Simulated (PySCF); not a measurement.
# [Tl(OCH3)2]+: forces at shaken geometries

Aim: move all atoms of relaxed [Tl(OCH3)2]+ at random and read energies and forces. It is a constructed species; whether it can be made isn't addressed.

Program: PySCF 2.14.0. Level of theory: B3LYP, Tl def2-SVP with ECP60, O def2-SVP, C def2-SVP, H def2-SVP; scalar-relativistic core potentials, no spin–orbit coupling. These are calculated values, not measurements.

2 further runs of the same task are left out: 2 for a known fault of the program.

### Step 1. Where the work starts

11 atoms, charge 1, spin multiplicity 1.

Bond lengths: Tl1–O2 2.038 Å, Tl1–O7 2.038 Å, O2–C3 1.428 Å, C3–H4 1.101 Å, C3–H5 1.106 Å, C3–H6 1.101 Å, O7–C8 1.428 Å, C8–H9 1.101 Å, C8–H10 1.101 Å, C8–H11 1.106 Å. Angles: O2–Tl1–O7 162.1°, Tl1–O2–C3 123.8°, O2–C3–H4 113.1°, O2–C3–H5 102.8°, O2–C3–H6 112.8°, H4–C3–H5 108.1°, H4–C3–H6 111.1°, H5–C3–H6 108.4°, Tl1–O7–C8 123.8°, O7–C8–H9 113.1°, O7–C8–H10 112.8°, O7–C8–H11 102.8°, H9–C8–H10 111.1°, H9–C8–H11 108.1°, H10–C8–H11 108.4°.

Geometry (Å):

```
Tl    0.00000    0.26757   -0.04344
O     2.01365    0.43168    0.22787
C     2.98163   -0.07215   -0.69248
H     2.91074    0.39017   -1.68947
H     3.93987    0.23946   -0.23659
H     2.97186   -1.17097   -0.76291
O    -2.01365    0.43168    0.22787
C    -2.98163   -0.07215   -0.69248
H    -2.91074    0.39017   -1.68947
H    -2.97186   -1.17097   -0.76291
H    -3.93987    0.23946   -0.23659
```

Formal oxidation states: Tl +3. An earlier session relaxed this geometry at B3LYP, Tl def2-SVP with ECP60, O def2-SVP, C def2-SVP, H def2-SVP (singlet, point group Cs).

Its energy there is -402.329886 Eh.

### Step 2. Atoms moved at random, σ = 0.03 Å

The input, run.py (the lines that set the calculation):

```python
mol = gto.M(atom='''
Tl    -0.01374     0.24885    -0.05860
O      1.97522     0.41033     0.17845
C      2.97673    -0.07375    -0.68402
H      2.83635     0.37618    -1.72842
H      3.97486     0.23293    -0.21399
H      3.01827    -1.20730    -0.75257
O     -2.04676     0.44990     0.22259
C     -2.94026    -0.09640    -0.67235
H     -2.88424     0.43127    -1.69937
H     -3.00531    -1.13153    -0.73221
H     -3.89112     0.26345    -0.21013''',
    basis={'Tl': 'def2-SVP', 'O': 'def2-SVP', 'C': 'def2-SVP', 'H': 'def2-SVP'},
    ecp={'Tl': 'def2-SVP'},
    charge=1, spin=0)
mf = dft.RKS(mol, xc='B3LYP')
mf.grids.atom_grid = (50, 194)
mf = mf.density_fit()  # fitting sets: Tl def2-universal-JKFIT, O def2-universal-JKFIT, C def2-universal-JKFIT, H def2-universal-JKFIT
mf.conv_tol = 1e-08; mf.max_cycle = 55
mf.kernel(dm0)  # dm0: the density of the relaxed state
```

Command:

```
OMP_NUM_THREADS=2 python run.py
```

What it wrote:

```text
init E= -402.308590484073
  HOMO = -0.476448704377876  LUMO = -0.347300489024196  gap/eV = 3.51430
cycle= 1 E= -402.313639680381  delta_E= -0.00505  |g|= 0.12  |ddm|= 0.284
  HOMO = -0.443864349679565  LUMO = -0.339928035874841  gap/eV = 2.82825
cycle= 2 E= -402.268109706092  delta_E= 0.0455  |g|= 0.449  |ddm|= 0.556
  HOMO = -0.468677122991063  LUMO = -0.340159909911883  gap/eV = 3.49713
cycle= 3 E= -402.317481162501  delta_E= -0.0494  |g|= 0.0402  |ddm|= 0.418
  HOMO = -0.467351710497132  LUMO = -0.338270335218539  gap/eV = 3.51248
cycle= 4 E= -402.317807346799  delta_E= -0.000326  |g|= 0.0167  |ddm|= 0.0447
  HOMO = -0.469031452515548  LUMO = -0.339242158966542  gap/eV = 3.53175
cycle= 5 E= -402.317860125626  delta_E= -5.28e-05  |g|= 0.00471  |ddm|= 0.017
  HOMO = -0.468680763672675  LUMO = -0.33897442361118  gap/eV = 3.52949
cycle= 6 E= -402.317864847307  delta_E= -4.72e-06  |g|= 0.000935  |ddm|= 0.00472
  HOMO = -0.468741702890609  LUMO = -0.33896682288454  gap/eV = 3.53135
cycle= 7 E= -402.317865105878  delta_E= -2.59e-07  |g|= 0.000143  |ddm|= 0.0013
  HOMO = -0.468743843224596  LUMO = -0.338984287864793  gap/eV = 3.53094
cycle= 8 E= -402.317865114875  delta_E= -9e-09  |g|= 5.32e-05  |ddm|= 0.000355
  HOMO = -0.468734566524614  LUMO = -0.338975188260669  gap/eV = 3.53093
Extra cycle  E= -402.317865111951  delta_E= 2.92e-09  |g|= 0.00013  |ddm|= 0.000227
converged SCF energy = -402.317865111951
```

It took 5.9 s on 2 threads of Intel Xeon Platinum 8488C (Sapphire Rapids), shared host.

It gives: E = -402.317865 Eh (+0.327 eV from the relaxed state), HOMO -12.75 eV, LUMO -9.22 eV, Mulliken charge on Tl1 +1.03 e, largest force component 3.593 eV/Å. 

```csv
atom,Fx,Fy,Fz (eV/Å)
Tl1,-0.526,-0.045,0.005
O2,0.492,0.193,0.734
C3,0.667,-0.546,-1.305
H4,0.637,-0.522,1.121
H5,-1.089,0.003,-0.503
H6,-0.168,0.970,0.058
O7,1.449,0.019,0.827
C8,-1.403,3.593,-1.637
H9,-0.164,-0.977,1.134
H10,0.206,-2.504,-0.146
H11,-0.102,-0.184,-0.287
```

### Step 3. Atoms moved at random, σ = 0.15 Å

The input, run.py (the lines that set the calculation):

```python
mol = gto.M(atom='''
Tl    -0.00925     0.37853    -0.06873
O      1.88892     0.38737     0.03057
C      3.04473    -0.29377    -0.81428
H      2.52022     0.52171    -1.71284
H      4.01635     0.24836    -0.42994
H      2.95006    -1.15434    -0.50333
O     -1.87352     0.52886     0.21838
C     -2.94310    -0.19554    -0.38090
H     -2.83147     0.60083    -1.92731
H     -2.79306    -1.38915    -0.71039
H     -3.96987     0.27108    -0.05183''',
    basis={'Tl': 'def2-SVP', 'O': 'def2-SVP', 'C': 'def2-SVP', 'H': 'def2-SVP'},
    ecp={'Tl': 'def2-SVP'},
    charge=1, spin=0)
mf = dft.RKS(mol, xc='B3LYP')
mf.grids.atom_grid = (50, 194)
mf = mf.density_fit()  # fitting sets: Tl def2-universal-JKFIT, O def2-universal-JKFIT, C def2-universal-JKFIT, H def2-universal-JKFIT
mf.conv_tol = 1e-08; mf.max_cycle = 55
mf.kernel(dm0)  # dm0: the density of the relaxed state
```

Command:

```
OMP_NUM_THREADS=2 python run.py
```

What it wrote:

```text
init E= -401.56630109897
  HOMO = -0.621930928070831  LUMO = -0.46443896309971  gap/eV = 4.28557
cycle= 1 E= -402.018258902857  delta_E= -0.452  |g|= 0.537  |ddm|= 1.24
  HOMO = -0.345203174817058  LUMO = -0.277035534689322  gap/eV = 1.85494
cycle= 2 E= -401.877902105188  delta_E= 0.14  |g|= 0.935  |ddm|= 1.45
  HOMO = -0.38944440381697  LUMO = -0.315478742662325  gap/eV = 2.01271
cycle= 3 E= -402.085661214608  delta_E= -0.208  |g|= 0.217  |ddm|=    1
  HOMO = -0.410647462634202  LUMO = -0.308794810983994  gap/eV = 2.77155
cycle= 4 E= -402.094298399504  delta_E= -0.00864  |g|= 0.0948  |ddm|= 0.225
  HOMO = -0.410793302576899  LUMO = -0.308626652490805  gap/eV = 2.78010
cycle= 5 E= -402.096295343922  delta_E= -0.002  |g|= 0.0335  |ddm|= 0.105
  HOMO = -0.413189867907032  LUMO = -0.309988575260899  gap/eV = 2.80825
cycle= 6 E= -402.096517420373  delta_E= -0.000222  |g|= 0.0115  |ddm|= 0.0344
  HOMO = -0.412392181176667  LUMO = -0.309737596184977  gap/eV = 2.79337
cycle= 7 E= -402.096552679564  delta_E= -3.53e-05  |g|= 0.00221  |ddm|= 0.0113
  HOMO = -0.412309401203263  LUMO = -0.309618817861395  gap/eV = 2.79435
cycle= 8 E= -402.09655403037  delta_E= -1.35e-06  |g|= 0.00088  |ddm|= 0.00346
  HOMO = -0.412303999989064  LUMO = -0.309617873804719  gap/eV = 2.79423
cycle= 9 E= -402.096554250051  delta_E= -2.2e-07  |g|= 0.000152  |ddm|= 0.000863
  HOMO = -0.412295538955558  LUMO = -0.309638756438748  gap/eV = 2.79343
cycle= 10 E= -402.096554257943  delta_E= -7.89e-09  |g|= 5.95e-05  |ddm|= 0.000301
  HOMO = -0.412298643015276  LUMO = -0.309628512020801  gap/eV = 2.79380
Extra cycle  E= -402.096554254117  delta_E= 3.83e-09  |g|= 0.00015  |ddm|= 0.000198
converged SCF energy = -402.096554254117
```

It took 6 s on 2 threads of Intel Xeon Platinum 8488C (Sapphire Rapids), shared host.

Result: E = -402.096554 Eh (+6.349 eV from the relaxed state), HOMO -11.22 eV, LUMO -8.43 eV, Mulliken charge on Tl1 +1.15 e, largest force component 15.552 eV/Å. 

```csv
atom,Fx,Fy,Fz (eV/Å)
Tl1,0.888,-0.859,-0.800
O2,2.453,0.295,1.823
C3,-1.140,15.552,-3.678
H4,2.893,-4.066,0.916
H5,-1.839,-1.081,-0.576
H6,-0.735,-10.321,1.748
O7,-3.331,-0.484,1.515
C8,0.234,1.140,-5.184
H9,-0.810,-2.145,3.009
H10,-0.580,3.257,1.436
H11,1.966,-1.289,-0.209
```

### Step 4. Atoms moved at random, σ = 0.03 Å

The input, run.py (the lines that set the calculation):

```python
mol = gto.M(atom='''
Tl    -0.01254     0.21430    -0.05450
O      2.00521     0.44656     0.22872
C      3.00322    -0.04640    -0.70261
H      2.89557     0.44127    -1.69437
H      3.94176     0.22104    -0.22935
H      2.98057    -1.18472    -0.76761
O     -2.02989     0.44884     0.20507
C     -3.00260    -0.11412    -0.71382
H     -2.87895     0.41375    -1.71083
H     -2.94670    -1.19330    -0.71926
H     -3.95566     0.25673    -0.19208''',
    basis={'Tl': 'def2-SVP', 'O': 'def2-SVP', 'C': 'def2-SVP', 'H': 'def2-SVP'},
    ecp={'Tl': 'def2-SVP'},
    charge=1, spin=0)
mf = dft.RKS(mol, xc='B3LYP')
mf.grids.atom_grid = (50, 194)
mf = mf.density_fit()  # fitting sets: Tl def2-universal-JKFIT, O def2-universal-JKFIT, C def2-universal-JKFIT, H def2-universal-JKFIT
mf.conv_tol = 1e-08; mf.max_cycle = 55
mf.kernel(dm0)  # dm0: the density of the relaxed state
```

Command:

```
OMP_NUM_THREADS=2 python run.py
```

What it wrote:

```text
init E= -402.250251317007
  HOMO = -0.48894795656807  LUMO = -0.358113670742561  gap/eV = 3.56018
cycle= 1 E= -402.322887112921  delta_E= -0.0726  |g|= 0.0508  |ddm|= 0.168
  HOMO = -0.463630236460158  LUMO = -0.333836110336222  gap/eV = 3.53188
cycle= 2 E= -402.321046606084  delta_E= 0.00184  |g|= 0.103  |ddm|= 0.141
  HOMO = -0.46812846029293  LUMO = -0.338132965391527  gap/eV = 3.53736
cycle= 3 E= -402.323022657665  delta_E= -0.00198  |g|= 0.0499  |ddm|= 0.127
  HOMO = -0.471549056222008  LUMO = -0.339688822627231  gap/eV = 3.58810
cycle= 4 E= -402.323551035353  delta_E= -0.000528  |g|= 0.0132  |ddm|= 0.0498
  HOMO = -0.470783464821452  LUMO = -0.339509613886609  gap/eV = 3.57214
cycle= 5 E= -402.32359000451  delta_E= -3.9e-05  |g|= 0.00293  |ddm|= 0.0152
  HOMO = -0.470950865586104  LUMO = -0.339655980734893  gap/eV = 3.57272
cycle= 6 E= -402.323591933202  delta_E= -1.93e-06  |g|= 0.00078  |ddm|= 0.00285
  HOMO = -0.470944483709587  LUMO = -0.339605914157996  gap/eV = 3.57390
cycle= 7 E= -402.323592163114  delta_E= -2.3e-07  |g|= 0.000184  |ddm|= 0.00159
  HOMO = -0.470960846894331  LUMO = -0.33963309526969  gap/eV = 3.57361
cycle= 8 E= -402.323592182328  delta_E= -1.92e-08  |g|= 4.44e-05  |ddm|= 0.000566
  HOMO = -0.47095380551709  LUMO = -0.339625023252108  gap/eV = 3.57364
cycle= 9 E= -402.323592183527  delta_E= -1.2e-09  |g|= 1.21e-05  |ddm|= 0.000148
  HOMO = -0.470954850153594  LUMO = -0.339625373838839  gap/eV = 3.57366
Extra cycle  E= -402.323592183238  delta_E= 2.89e-10  |g|= 3.8e-05  |ddm|= 5.08e-05
converged SCF energy = -402.323592183238
```

Wall time 5.9 s (2 threads of Intel Xeon Platinum 8488C (Sapphire Rapids), shared host).

It gives: E = -402.323592 Eh (+0.171 eV from the relaxed state), HOMO -12.82 eV, LUMO -9.24 eV, Mulliken charge on Tl1 +1.01 e, largest force component 2.385 eV/Å. 

```csv
atom,Fx,Fy,Fz (eV/Å)
Tl1,0.158,0.185,0.138
O2,0.216,-0.227,-0.318
C3,-1.261,-1.119,-0.131
H4,0.237,-0.241,0.274
H5,0.562,0.336,0.227
H6,0.021,1.168,-0.110
O7,0.088,-0.357,-0.147
C8,-0.111,2.385,0.474
H9,-0.487,-0.901,0.719
H10,-0.204,-0.613,-0.292
H11,0.781,-0.615,-0.836
```

### Step 5. The displacements side by side

| σ (Å) | energy rise (eV) | harmonic estimate −½ F·u (eV) | largest force component (eV/Å) |
| --- | --- | --- | --- |
| 0.03 | 0.327 | 0.327 | 3.59 |
| 0.15 | 6.349 | 4.822 | 15.55 |
| 0.03 | 0.171 | 0.169 | 2.38 |

Every displacement raises the energy. For a harmonic well the rise equals −½ F·u; the two differ by at most 24 % here (a move with σ = 0.15 Å), from anharmonicity, the grid and the small forces left at the relaxed point. These are double-zeta-type bases without diffuse functions. Spin–orbit coupling is left out.
